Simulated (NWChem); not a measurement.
# C3H2F4 (2,3,3,3-tetrafluoropropene): levels of theory compared

Wanted: a comparison of 3 runs (HF/def2-SVP, PBE0/def2-SVP, MP2/6-31G*) of C3H2F4 (2,3,3,3-tetrafluoropropene). 

The calculation is run with NWChem 7.3.0.

## (1) The molecule

C3H2F4: 9 atoms, total charge 0, spin state singlet. As SMILES, `C=C(F)C(F)(F)F`. Geometry: relaxed at PBE0-D4/def2-TZVP.

Bond lengths: C1–C2 1.315 Å, C2–F3 1.331 Å, C2–C4 1.505 Å, C4–F5 1.335 Å, C4–F6 1.332 Å, C4–F7 1.335 Å, C1–H8 1.082 Å, C1–H9 1.079 Å. Some angles: C1–C2–F3 123.0°, C1–C2–C4 125.9°, F3–C2–C4 111.1°, C2–C4–F5 110.9°, C2–C4–F6 111.2°, C2–C4–F7 110.9°, F5–C4–F6 108.1°, F5–C4–F7 107.4°, F6–C4–F7 108.1°, C2–C1–H8 120.5°.

## (2) Energy and forces at HF/def2-SVP (run 1)

File run.py:

```python
from ase import Atoms
from ase.calculators.nwchem import NWChem

atoms = Atoms(['C', 'C', 'F', 'C', 'F', 'F', 'F', 'H', 'H'], positions=[
    [0.141300, -0.942200, 1.073600],
    [-0.034700, -0.525700, -0.161700],
    [-0.225800, -1.353100, -1.186000],
    [-0.050500, 0.909300, -0.615200],
    [-1.218900, 1.216800, -1.184200],
    [0.143300, 1.739700, 0.407600],
    [0.905600, 1.134000, -1.519800],
    [0.136100, -1.999400, 1.302000],
    [0.292200, -0.225700, 1.866800],
])

calc = NWChem(
    label='c3h2f4',
    theory='scf',
    memory='2200 mb',
    basis='def2-SVP',
    basispar='spherical bse',
    scf={'nopen': '0', 'rhf': None, 'thresh': '1e-08', 'maxiter': '80', 'print': 'low'},
)
atoms.calc = calc

forces = atoms.get_forces()
print(f"energy = {atoms.get_potential_energy():.6f} eV")
print("forces (eV/A):")
for s, f in zip(atoms.symbols, forces):
    print(f"{s:2s} {f[0]:10.5f} {f[1]:10.5f} {f[2]:10.5f}")
```

On the command line:

```console
$ export ASE_NWCHEM_COMMAND="nwchem PREFIX.nwi > PREFIX.nwo"
$ python run.py
```

Standard output:

```text
energy = -13934.788481 eV
forces (eV/A):
C    -0.04942    0.15463   -0.35970
C    -0.04037   -0.41359   -0.15031
F     0.10428    0.50095    0.54980
C    -0.04355    0.91583   -0.47375
F     1.15237   -0.25176    0.55078
F    -0.18003   -0.72351   -0.96185
F    -0.93773   -0.16825    0.87860
H    -0.00170    0.04170   -0.02252
H    -0.00386   -0.05605   -0.01100
```

The calculator wrote c3h2f4.nwi:

```
title "c3h2f4"

permanent_dir c3h2f4

scratch_dir c3h2f4

start c3h2f4

geometry units angstrom nocenter noautosym noautoz
  C  1.4130000000000001e-01 -9.4220000000000004e-01 1.0736000000000001e+00
  C  -3.4700000000000002e-02 -5.2569999999999995e-01 -1.6170000000000001e-01
  F  -2.2580000000000000e-01 -1.3531000000000000e+00 -1.1859999999999999e+00
  C  -5.0500000000000003e-02 9.0930000000000000e-01 -6.1519999999999997e-01
  F  -1.2189000000000001e+00 1.2168000000000001e+00 -1.1841999999999999e+00
  F  1.4330000000000001e-01 1.7397000000000000e+00 4.0760000000000002e-01
  F  9.0559999999999996e-01 1.1339999999999999e+00 -1.5198000000000000e+00
  H  1.3610000000000000e-01 -1.9994000000000001e+00 1.3020000000000000e+00
  H  2.9220000000000002e-01 -2.2570000000000001e-01 1.8668000000000000e+00
end

memory 2200 mb

basis spherical bse noprint
   * library def2-SVP
end

scf
  nopen 0
  rhf
  thresh 1e-08
  maxiter 80
  print low
end

task scf gradient
```

c3h2f4.nwo:

```text
Northwest Computational Chemistry Package (NWChem) 7.3.0
             --------------------------------------------------------

           Job information
           ---------------

    nwchem branch   = 7.3.0
    use scalapack   = T
    input           = c3h2f4.nwi
    prefix          = c3h2f4.
    data base       = c3h2f4/c3h2f4.db
    status          = startup
    nproc           =        1

           Memory information
           ------------------

    heap     =     72089596 doubles =      550.0 Mbytes
    stack    =     72089601 doubles =      550.0 Mbytes
    global   =    144179200 doubles =     1100.0 Mbytes (distinct from heap & stack)
    total    =    288358397 doubles =     2200.0 Mbytes
    verify   = yes
    hardfail = no

           Directory information
           ---------------------

  0 permanent = c3h2f4
  0 scratch   = c3h2f4

                                NWChem Input Module
                                -------------------

                                      c3h2f4
                                      ------

[... 25 lines left out ...]
            Nuclear Dipole moment (a.u.)
[... 53 lines left out ...]
                                      c3h2f4

  ao basis        = "ao basis"
  functions       =   108
  atoms           =     9
  closed shells   =    28
  open shells     =     0
  charge          =   0.00
  wavefunction    = RHF
  input vectors   = atomic
  output vectors  = c3h2f4/c3h2f4.movecs
  use symmetry    = F
  symmetry adapt  = F

 Forming initial guess at       0.0s

 Starting SCF solution at       0.2s

       Final RHF  results
       ------------------

         Total SCF energy =   -512.094035494453
      One-electron energy =  -1374.756293919989
      Two-electron energy =    528.466197909238
 Nuclear repulsion energy =    334.196060516297

        Time for solution =      9.0s

                              NWChem Gradients Module
                              -----------------------

                         RHF ENERGY GRADIENTS

    atom               coordinates                        gradient
                 x          y          z           x          y          z
   1 C       0.267018  -1.780500   2.028810    0.000961  -0.003007   0.006995
   2 C      -0.065573  -0.993429  -0.305569    0.000785   0.008043   0.002923
   3 F      -0.426700  -2.556988  -2.241215   -0.002028  -0.009742  -0.010692
[... 5 lines of this table left out ...]
   9 H       0.552178  -0.426511   3.527740    0.000075   0.001090   0.000214

 Task  times  cpu:       10.6s     wall:       10.6s
 Total times  cpu:       10.6s     wall:       10.6s
```

Wall time 11 s (1 thread of AMD EPYC 9R45 (Zen 5), shared host); peak memory 0.1 GiB.

## (3) Energy and gradient at PBE0/def2-SVP (run 2)

File run.py:

```python
from ase import Atoms
from ase.calculators.nwchem import NWChem

mol = Atoms(['C', 'C', 'F', 'C', 'F', 'F', 'F', 'H', 'H'], positions=[
    [0.141300, -0.942200, 1.073600],
    [-0.034700, -0.525700, -0.161700],
    [-0.225800, -1.353100, -1.186000],
    [-0.050500, 0.909300, -0.615200],
    [-1.218900, 1.216800, -1.184200],
    [0.143300, 1.739700, 0.407600],
    [0.905600, 1.134000, -1.519800],
    [0.136100, -1.999400, 1.302000],
    [0.292200, -0.225700, 1.866800],
])

calc = NWChem(
    label='mymol',
    theory='dft',
    memory='2200 mb',
    basis='def2-SVP',
    basispar='spherical bse',
    dft={'xc': 'pbe0', 'mult': '1', 'grid': 'fine', 'convergence': 'energy 1e-08', 'iterations': '100', 'mulliken': None},
)
mol.calc = calc

forces = mol.get_forces()
print("Total energy (eV):", round(mol.get_potential_energy(), 6))
print("forces (eV/A):")
for s, f in zip(mol.symbols, forces):
    print(f"{s:2s} {f[0]:10.5f} {f[1]:10.5f} {f[2]:10.5f}")
print("dipole (e A):", mol.get_dipole_moment().round(4))
```

On the command line:

```console
$ export ASE_NWCHEM_COMMAND="nwchem PREFIX.nwi > PREFIX.nwo"
$ python run.py
```

Standard output:

```text
Total energy (eV): -13985.794549
forces (eV/A):
C     0.03816   -0.03517    0.25125
C    -0.10547    0.01486   -0.67605
F     0.01784    0.10727    0.09040
C    -0.01419    0.23135   -0.11981
F     0.11735   -0.07148    0.06171
F    -0.00782   -0.08176   -0.02926
F    -0.09328   -0.06140    0.09246
H    -0.00365   -0.34268    0.06047
H     0.05101    0.23901    0.26883
dipole (e A): [ 0.0497 -0.1914  0.3653]
```

The calculator wrote mymol.nwi:

```
title "mymol"

permanent_dir mymol

scratch_dir mymol

start mymol

geometry units angstrom nocenter noautosym noautoz
  C  1.4130000000000001e-01 -9.4220000000000004e-01 1.0736000000000001e+00
  C  -3.4700000000000002e-02 -5.2569999999999995e-01 -1.6170000000000001e-01
  F  -2.2580000000000000e-01 -1.3531000000000000e+00 -1.1859999999999999e+00
  C  -5.0500000000000003e-02 9.0930000000000000e-01 -6.1519999999999997e-01
  F  -1.2189000000000001e+00 1.2168000000000001e+00 -1.1841999999999999e+00
  F  1.4330000000000001e-01 1.7397000000000000e+00 4.0760000000000002e-01
  F  9.0559999999999996e-01 1.1339999999999999e+00 -1.5198000000000000e+00
  H  1.3610000000000000e-01 -1.9994000000000001e+00 1.3020000000000000e+00
  H  2.9220000000000002e-01 -2.2570000000000001e-01 1.8668000000000000e+00
end

memory 2200 mb

basis spherical bse noprint
   * library def2-SVP
end

dft
  xc pbe0
  mult 1
  grid fine
  convergence energy 1e-08
  iterations 100
  mulliken
end

task dft gradient
```

mymol.nwo:

```text
Northwest Computational Chemistry Package (NWChem) 7.3.0
             --------------------------------------------------------

           Job information
           ---------------

    nwchem branch   = 7.3.0
    use scalapack   = T
    input           = mymol.nwi
    prefix          = mymol.
    data base       = mymol/mymol.db
    status          = startup
    nproc           =        1

           Memory information
           ------------------

    heap     =     72089596 doubles =      550.0 Mbytes
    stack    =     72089601 doubles =      550.0 Mbytes
    global   =    144179200 doubles =     1100.0 Mbytes (distinct from heap & stack)
    total    =    288358397 doubles =     2200.0 Mbytes
    verify   = yes
    hardfail = no

           Directory information
           ---------------------

  0 permanent = mymol
  0 scratch   = mymol

                                NWChem Input Module
                                -------------------

                                       mymol
                                       -----

[... 93 lines left out ...]
  convergence criterion.
[... 17 lines left out ...]
          Convergence on gradient requested:  5.00D-04
[... 25 lines left out ...]
          Convergence aids based upon iterative change in
[... 28 lines left out ...]
 1-e energy   =   -1374.240720
[... 41 lines left out ...]
         Total DFT energy =     -513.968473955040
[... 2 lines left out ...]
    Exchange-Corr. energy =      -58.345558889262
[... 825 lines left out ...]
          Convergence on energy requested:  1.00D-08
[... 23 lines left out ...]
          Spatial weights used:  Erf1
[... 4 lines left out ...]
          total energy or number of iterations.
[... 18 lines left out ...]
                            NWChem DFT Gradient Module
                            --------------------------

                                       mymol

  charge          =   0.00
  wavefunction    = closed shell

                         DFT ENERGY GRADIENTS

    atom               coordinates                        gradient
                 x          y          z           x          y          z
   1 C       0.267018  -1.780500   2.028810   -0.000742   0.000684  -0.004886
   2 C      -0.065573  -0.993429  -0.305569    0.002051  -0.000289   0.013147
   3 F      -0.426700  -2.556988  -2.241215   -0.000347  -0.002086  -0.001758
[... 5 lines of this table left out ...]
   9 H       0.552178  -0.426511   3.527740   -0.000992  -0.004648  -0.005228

                 ----------------------------------------
                 |  Time  |  1-e(secs)   |  2-e(secs)   |
                 ----------------------------------------
                 |  CPU   |       0.01   |       1.28   |
                 ----------------------------------------
                 |  WALL  |       0.01   |       1.28   |
                 ----------------------------------------

 Task  times  cpu:       11.4s     wall:       11.4s
 Total times  cpu:       11.4s     wall:       11.4s
```

Run time: 12 s. Hardware: 1 thread of AMD EPYC 9R45 (Zen 5), shared host; peak memory 0.12 GiB.

## (4) Energy and gradient at MP2/6-31G(d) (spherical functions) (run 3)

File mymol.nw:

```
echo
start mymol
memory total 2200 mb

geometry noautosym nocenter noautoz
   C     0.141300   -0.942200    1.073600
   C    -0.034700   -0.525700   -0.161700
   F    -0.225800   -1.353100   -1.186000
   C    -0.050500    0.909300   -0.615200
   F    -1.218900    1.216800   -1.184200
   F     0.143300    1.739700    0.407600
   F     0.905600    1.134000   -1.519800
   H     0.136100   -1.999400    1.302000
   H     0.292200   -0.225700    1.866800
end

basis spherical bse
   C library 6-31G*
   F library 6-31G*
   H library 6-31G*
end

scf
   singlet
   rhf
   thresh 1e-08
   maxiter 80
   print low
end

mp2
   freeze core 7
   tight
end

task mp2 gradient
```

On the command line:

```console
$ nwchem mymol.nw > mymol.out
```

Standard output:

```text
[...]
  functions       =   102
[...]
  wavefunction    = RHF
[...]
         Total SCF energy =   -512.495847069515
      One-electron energy =  -1375.816784198621
      Two-electron energy =    529.124876612808
 Nuclear repulsion energy =    334.196060516298
        Time for solution =     10.9s
[...]
          Total MP2 energy          -513.539410360465
[...]
                         mp2 ENERGY GRADIENTS
    atom               coordinates                        gradient
                 x          y          z           x          y          z
   1 C       0.267018  -1.780500   2.028810   -0.002373   0.003766  -0.016158
   2 C      -0.065573  -0.993429  -0.305569   -0.000005  -0.016626   0.003998
   3 F      -0.426700  -2.556988  -2.241215    0.002765   0.010664   0.015091
   4 C      -0.095431   1.718328  -1.162559    0.000097   0.013457  -0.003335
   5 F      -2.303387   2.299419  -2.237814    0.013511  -0.001619   0.006072
   6 F       0.270798   3.287556   0.770252   -0.002559  -0.009667  -0.013812
   7 F       1.711336   2.142949  -2.872006   -0.011167  -0.000697   0.010028
   8 H       0.257192  -3.778318   2.460423   -0.000074   0.000554  -0.000594
   9 H       0.552178  -0.426511   3.527740   -0.000195   0.000169  -0.001289
[...]
```

It took 29 s on 1 thread of AMD EPYC 9R45 (Zen 5), shared host; peak memory 0.52 GiB.

## (5) Overview of the runs

```
run                             level  iteration cap  module  energy (Eh)  largest force (eV/Å)  wall time
  1                       HF/def2-SVP             80     scf  -512.094035                 1.302       11 s
  2                     PBE0/def2-SVP            100     dft  -513.968474                 0.684       12 s
  3  MP2/6-31G* (spherical functions)             80     mp2  -513.539410                 0.961       29 s
```

## (6) Results

| quantity | value |
| --- | --- |
| run 3: total energy | -513.53941 Eh |
| run 3: dipole moment (of the density that the program reports) | 1.93 D |
| run 3: correlation energy (7 core orbitals frozen) | -1043.6 mEh |
| run 3: largest force on an atom | 0.961 eV/Å |

All runs together took 52 s, the longest 29 s.
